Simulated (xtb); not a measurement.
# CdSiH4SO (SMILES [SiH3][O][Cd][SH]) at 3 levels

We compute a comparison of 3 runs (GFN-FF, GFN2-xTB, GFN0-xTB) of CdSiH4SO. 

The results are computed with xtb 6.7.1.

3 further runs of the same task are left out: 3 that didn't finish.

### Step 1. Starting point

CdSiH4SO: 8 atoms, total charge 0, spin state singlet. As SMILES, `[SiH3][O][Cd][SH]`. The shape comes from GFN2-xTB, which is rough for such elements, and wasn't checked as a minimum.

Bond lengths: Si1–O2 1.600 Å, O2–Cd3 1.992 Å, Cd3–S4 2.354 Å, Si1–H5 1.497 Å, Si1–H6 1.462 Å, Si1–H7 1.476 Å, S4–H8 1.333 Å. Angles: Si1–O2–Cd3 124.5°, O2–Cd3–S4 110.1°, O2–Si1–H5 109.6°, O2–Si1–H6 106.0°, O2–Si1–H7 111.2°, Cd3–S4–H8 86.3°, H5–Si1–H6 110.7°, H5–Si1–H7 107.9°, H6–Si1–H7 111.5°.

### Step 2. Energy and gradient at GFN-FF (run 1)

Contents of start.xyz:

```xyz
8

Si    -0.05158     1.34260    -0.20077
O      0.39622     0.34972     0.97064
Cd     1.39190    -1.35297     0.68874
S     -0.10396    -3.08337     0.13366
H     -0.53924     0.54843    -1.37245
H     -1.12912     2.15983     0.35512
H      1.07891     2.17476    -0.65539
H     -1.04311    -2.13899     0.08044
```

The run is started by

```
xtb start.xyz --gfnff --uhf 0 --grad | tee run.log
```

The program printed:

```text
* xtb version 6.7.1
[...]
         ::                     SUMMARY                     ::
         :::::::::::::::::::::::::::::::::::::::::::::::::::::
         :: total energy              -0.706181452591 Eh    ::
         :: gradient norm              0.054421894153 Eh/a0 ::
         ::.................................................::
         :: bond energy               -0.686714495303 Eh    ::
         :: angle energy               0.018316833597 Eh    ::
         :: torsion energy             0.000140615550 Eh    ::
         :: repulsion energy           0.027753385278 Eh    ::
         :: electrostat energy        -0.061465133776 Eh    ::
         :: dispersion energy         -0.004105732964 Eh    ::
         :: HB energy                 -0.000005421033 Eh    ::
         :: XB energy                  0.000000000000 Eh    ::
         :: bonded atm energy         -0.000101503942 Eh    ::
         :: external energy            0.000000000000 Eh    ::
         :: add. restraining           0.000000000000 Eh    ::
         :: total charge               0.000000000000 e     ::
[...]
molecular dipole:
                 x           y           z       tot (Debye)
 q only:        0.004       0.499      -0.591       1.966
           -------------------------------------------------
          | TOTAL ENERGY               -0.706181452591 Eh   |
          | GRADIENT NORM               0.054421894153 Eh/α |
           -------------------------------------------------
########################################################################
[WARNING] Runtime exception occurred
-1- gfnff_setup: Could not read topology file.
########################################################################
[...]
```

Standard error:

```text
normal termination of xtb
```

Run time: 0.013 s. Hardware: 1 thread of Arm Neoverse V1, shared host.

### Step 3. Energy and gradient at GFN2-xTB (run 2)

Contents of mol.coord:

```
$coord
     -0.097472073508      2.537146294923     -0.379400314041  si
      0.748747285099      0.660875020304      1.834243765607  o
      2.630309792867     -2.556742754835      1.301529971075  cd
     -0.196455927916     -5.826724840887      0.252580793817  s
     -1.019015915443      1.036382498529     -2.593554619743  h
     -2.133727561837      4.081487175750      0.671079541377  h
      2.038844413120      4.109700786791     -1.238507604818  h
     -1.971192217858     -4.042105283313      0.152009569465  h
$end
```

The run is started by

```
xtb -c 0 --gfn 2 --json --grad -- mol.coord > xtb.out 2> xtb.err
```

The program printed:

```text
* xtb version 6.7.1
[...]
          :  # basis functions                  32          :
[...]
          :  # electrons                        22          :
[...]
          :  Hamiltonian                  GFN2-xTB          :
[...]
          :  net charge                          0          :
          :  unpaired electrons                  0          :
[...]
   *** convergence criteria satisfied after 13 iterations ***
[...]
         ::                     SUMMARY                     ::
         :::::::::::::::::::::::::::::::::::::::::::::::::::::
         :: total energy             -11.725618604868 Eh    ::
         :: gradient norm              0.000348435854 Eh/a0 ::
         :: HOMO-LUMO gap              2.421078562125 eV    ::
         ::.................................................::
         :: SCC energy               -11.781688959876 Eh    ::
         :: -> isotropic ES            0.096439103728 Eh    ::
         :: -> anisotropic ES          0.005316057163 Eh    ::
         :: -> anisotropic XC          0.003540633346 Eh    ::
         :: -> dispersion             -0.005820592241 Eh    ::
         :: repulsion energy           0.056070355008 Eh    ::
         :: add. restraining           0.000000000000 Eh    ::
         :: total charge              -0.000000000000 e     ::
         :::::::::::::::::::::::::::::::::::::::::::::::::::::
[...]
        11        2.0000           -0.3982705             -10.8375 (HOMO)
        12                         -0.3092975              -8.4164 (LUMO)
[...]
          | TOTAL ENERGY              -11.725618604868 Eh   |
          | GRADIENT NORM               0.000348435854 Eh/α |
          | HOMO-LUMO GAP               2.421078562125 eV   |
           -------------------------------------------------
[...]
```

Standard error:

```text
normal termination of xtb
```

Wall time 0.026 s (1 thread of Arm Neoverse V1, shared host).

### Step 4. Energy and forces at GFN0-xTB (run 3)

Contents of xtb.inp:

```
$chrg 0
$spin 0
$end
```

Contents of struc.tmol:

```
$coord
     -0.097472073508      2.537146294923     -0.379400314041  si
      0.748747285099      0.660875020304      1.834243765607  o
      2.630309792867     -2.556742754835      1.301529971075  cd
     -0.196455927916     -5.826724840887      0.252580793817  s
     -1.019015915443      1.036382498529     -2.593554619743  h
     -2.133727561837      4.081487175750      0.671079541377  h
      2.038844413120      4.109700786791     -1.238507604818  h
     -1.971192217858     -4.042105283313      0.152009569465  h
$end
```

The run is started by

```
xtb --grad --input xtb.inp --gfn 0 -- struc.tmol > run.log 2> xtb.err
```

The program printed:

```text
* xtb version 6.7.1
[...]
          :  # basis functions                  36          :
[...]
          :  # electrons                        22          :
[...]
 Zeroth order Hamiltonian       ...        0 min,  0.000 sec ( 14.007%)
[...]
         ::                     SUMMARY                     ::
         :::::::::::::::::::::::::::::::::::::::::::::::::::::
         :: total energy             -11.460940831619 Eh    ::
         :: gradient norm              0.018776174404 Eh/a0 ::
         :: HOMO-LUMO gap              2.749075520080 eV    ::
         ::.................................................::
         :: H0 energy                -11.458920037136 Eh    ::
         :: repulsion energy           0.063403140437 Eh    ::
         :: electrostat energy        -0.063248378095 Eh    ::
         :: -> Gsolv                   0.000000000000 Eh    ::
         ::    -> Gsasa                0.000000000000 Eh    ::
         ::    -> Gshift               0.000000000000 Eh    ::
         :: dispersion energy         -0.002175556824 Eh    ::
         :: short-range corr.          0.000000000000 Eh    ::
         :: add. restraining           0.000000000000 Eh    ::
         :: total charge               0.000000000000 e     ::
         :::::::::::::::::::::::::::::::::::::::::::::::::::::
[...]
        11        2.0000           -0.4161427             -11.3238 (HOMO)
        12                         -0.3151161              -8.5747 (LUMO)
[...]
          | TOTAL ENERGY              -11.460940831619 Eh   |
          | GRADIENT NORM               0.018776174404 Eh/α |
          | HOMO-LUMO GAP               2.749075520080 eV   |
           -------------------------------------------------
[...]
```

Standard error:

```text
normal termination of xtb
```

It took 0.022 s on 1 thread of Arm Neoverse V1, shared host.

### Step 5. Overview of the runs

```
run     level  energy (Eh)  dipole moment (D)  dispersion energy (kJ/mol)  largest force (eV/Å)  wall time
  1    GFN-FF    -0.706181               1.97                      -10.78                 2.074    0.013 s
  2  GFN2-xTB   -11.725619               3.06                      -15.28                 0.013    0.026 s
  3  GFN0-xTB   -11.460941               5.05                       -5.71                 0.631    0.022 s
```

### Step 6. Summary of results

```
                             quantity         value
                  run 3: total energy  -11.46094 Eh
                 run 3: dipole moment        5.05 D
                   run 3: HOMO energy     -11.32 eV
                   run 3: LUMO energy      -8.57 eV
                 run 3: HOMO–LUMO gap       2.75 eV
             run 3: dispersion energy  -5.71 kJ/mol
      run 3: largest force on an atom    0.631 eV/Å
run 3: mean polarisability (D4 model)    88.7 bohr³
```

In words: The dipole moment (its size) runs from 1.97 D (GFN-FF) to 5.05 D (GFN0-xTB). Force-field and semi-empirical energies have zeros of their own, so their totals don't compare. All runs together took 0.061 s, the longest 0.026 s.
